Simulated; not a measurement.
# RbBaCl3: a trial structure relaxed, part 2 of 2

Where does RbBaCl3 go from the start given, hexagonal perovskite (2H) type (P6_3/mmc, No. 194)?

DFT PBE, scalar-relativistic, plane waves, PAW. The steps go on from the part before.

**4. Full relaxation**

File input.yaml:

```yaml
crystal:
  lattice:
    - [7.8025432865, 0.0, 0.0]
    - [-3.9012716433, 6.7572007003, 0.0]
    - [0.0, 0.0, 8.0337618788]
  atoms:
    - { symbol: Rb, position: [0.3333333333, 0.6666666667, 0.75] }
    - { symbol: Rb, position: [0.6666666667, 0.3333333333, 0.25] }
    - { symbol: Ba, position: [0.0, 0.0, 0.5] }
    - { symbol: Ba, position: [0.0, 0.0, 0.0] }
    - { symbol: Cl, position: [0.1687677543, 0.3375355085, 0.25] }
    - { symbol: Cl, position: [0.8312322457, 0.1687677543, 0.75] }
    - { symbol: Cl, position: [0.8312322457, 0.6624644915, 0.75] }
    - { symbol: Cl, position: [0.1687677543, 0.8312322457, 0.25] }
    - { symbol: Cl, position: [0.6624644915, 0.8312322457, 0.25] }
    - { symbol: Cl, position: [0.3375355085, 0.1687677543, 0.75] }
basis:
  ecutwfc: 420
kpoints:
  mp_grid: { grid: [6, 6, 4] }
hamiltonian:
  xc: pbe
scf:
  occupations: { method: gaussian, width: 0.02 }
output:
  forces: true
  stress: true
  eigenvalues: true
relax:
  adjacent_minimum: "off"
  f_tol: 0.01
  max_steps: 80
  cell: { stress_tol: 0.05 }
```

Command:

```
$ dft run input.yaml --threads 1 --pin off --max-ram 2560MiB --backend cpu --events-out ev --progress --plain --runs-dir out
```

Output, shortened:

```text
Warning: RAYON_NUM_THREADS=1 ignored (pool sized by the plan → 1); use --threads N
[...]
Pseudopotentials: kind: paw
Pseudopotential: Rb, paw, valence charge 9, recommended cutoff 420 eV (normal), Rb.paw
Pseudopotential: Ba, paw, valence charge 10, recommended cutoff 420 eV (normal), Ba.paw
Pseudopotential: Cl, paw, valence charge 7, recommended cutoff 420 eV (normal), Cl.paw
Functional definition: PBE
[...]
Crystal: 10 atoms, lattice volume = 423.567 Å³
Basis set: ecut = 420 eV, 8241 PW (Γ), exchange–correlation on 108×108×108 points (8 copies of the dense FFT grid, shifted against one another)
Bands: 50, of which v1, the nominal top of the filled ones, is band 40 counted from 1 (39 counted from 0)
Symmetry: 24 space group operations
Space group: P63/mmc (ITA 194), of the structure as read, at distance tolerance 7.5e-5 Å
k-points: 21 of 144
[...]
  F+E_penalty+E_count = -24932.41436423 eV   max|allowed force component| = 4.919e-4 eV/Å   (the final SCF, on the basis selected at the relaxed cell)
  cell:  # Å, volume = 420.9499 Å³
    - [7.7171498584123, 2.855156535985001e-11, 0.0]
    - [-3.858574929230876, 6.68324782218226, 0.0]
    - [0.0, 0.0, 8.161799425587509]
  atoms:
    - { symbol: Rb, position: [0.3333333333333333, 0.6666666666666669, 0.75] }
    - { symbol: Rb, position: [0.6666666666666667, 0.3333333333333333, 0.25] }
    - { symbol: Ba, position: [-9.94181202502685e-21, -3.209027585729149e-21, 0.5] }
    - { symbol: Ba, position: [-9.941812025026853e-21, -3.209027585729135e-21, 0.0] }
    - { symbol: Cl, position: [0.16868218207383476, 0.33736436414766957, 0.25] }
    - { symbol: Cl, position: [0.8313178179261653, 0.16868218207383476, 0.75] }
    - { symbol: Cl, position: [0.8313178179261653, 0.6626356358523308, 0.75] }
    - { symbol: Cl, position: [0.16868218207383479, 0.8313178179261654, 0.25] }
    - { symbol: Cl, position: [0.6626356358523305, 0.8313178179261654, 0.25] }
    - { symbol: Cl, position: [0.33736436414766946, 0.16868218207383473, 0.75] }
```

Wall time 1.9 min (1 thread of AMD EPYC 7R43 (Zen 3), shared host); peak memory 0.81 GiB.

Step by step:

| step | E - E(step 1) (eV/cell) | largest force component (eV/Å) | pressure (GPa) | volume (Å³) |
| --- | --- | --- | --- | --- |
| 1 | 0.0000 | 0.0069 | -0.04 | 423.57 |
| 2 | -0.0037 | 0.0008 | -0.03 | 423.24 |
| 3 | -0.0083 | 0.0005 | -0.02 | 420.95 |
| 4 | -0.0083 | 0.0005 | -0.02 | 420.95 |

Step 1 is the start. Step 4 repeats the geometry before it on a plane-wave basis chosen anew for that cell, so its energy need not be comparable with the rows above.

|  | before | after | change |
| --- | --- | --- | --- |
| a (Å) | 7.803 | 7.717 | -1.1 % |
| b (Å) | 7.803 | 7.717 | -1.1 % |
| c (Å) | 8.034 | 8.162 | +1.6 % |
| volume (Å³/atom) | 42.36 | 42.09 | -0.6 % |
| shortest distance (Å) | 3.039 | 3.041 | +0.1 % |
| space group (0.01 Å) | P6_3/mmc | P6_3/mmc | same |

Forces and stress were held to the start's 24 operations: a distortion of lower symmetry was not tested.

**5. Results**

What follows sums up all 2 parts. Changes of volume or cell count from the first structure of part 1.

Formation energies count from the elements, computed with the same settings in runs not shown here.

```
                          quantity                                                                       value
                              cell  a = 7.717 Å, b = 7.717 Å, c = 8.162 Å, α = 90.00°, β = 90.00°, γ = 120.00°
                       space group                                                          P6_3/mmc (No. 194)
                            volume                                                               42.09 Å³/atom
                   gap on the mesh                                                                     4.03 eV
formation energy from the elements                                                              -2.197 eV/atom
```

The space group stayed P6_3/mmc, and from the first guess the volume went from 31.79 to 42.09 Å³/atom. With -2.20 eV/atom it lies under the elements, which doesn't yet make it stable against other compounds of them.

The gaps are Kohn-Sham values of a semilocal functional, not quasiparticle or optical gaps. Such gaps usually fall short of the measured ones.
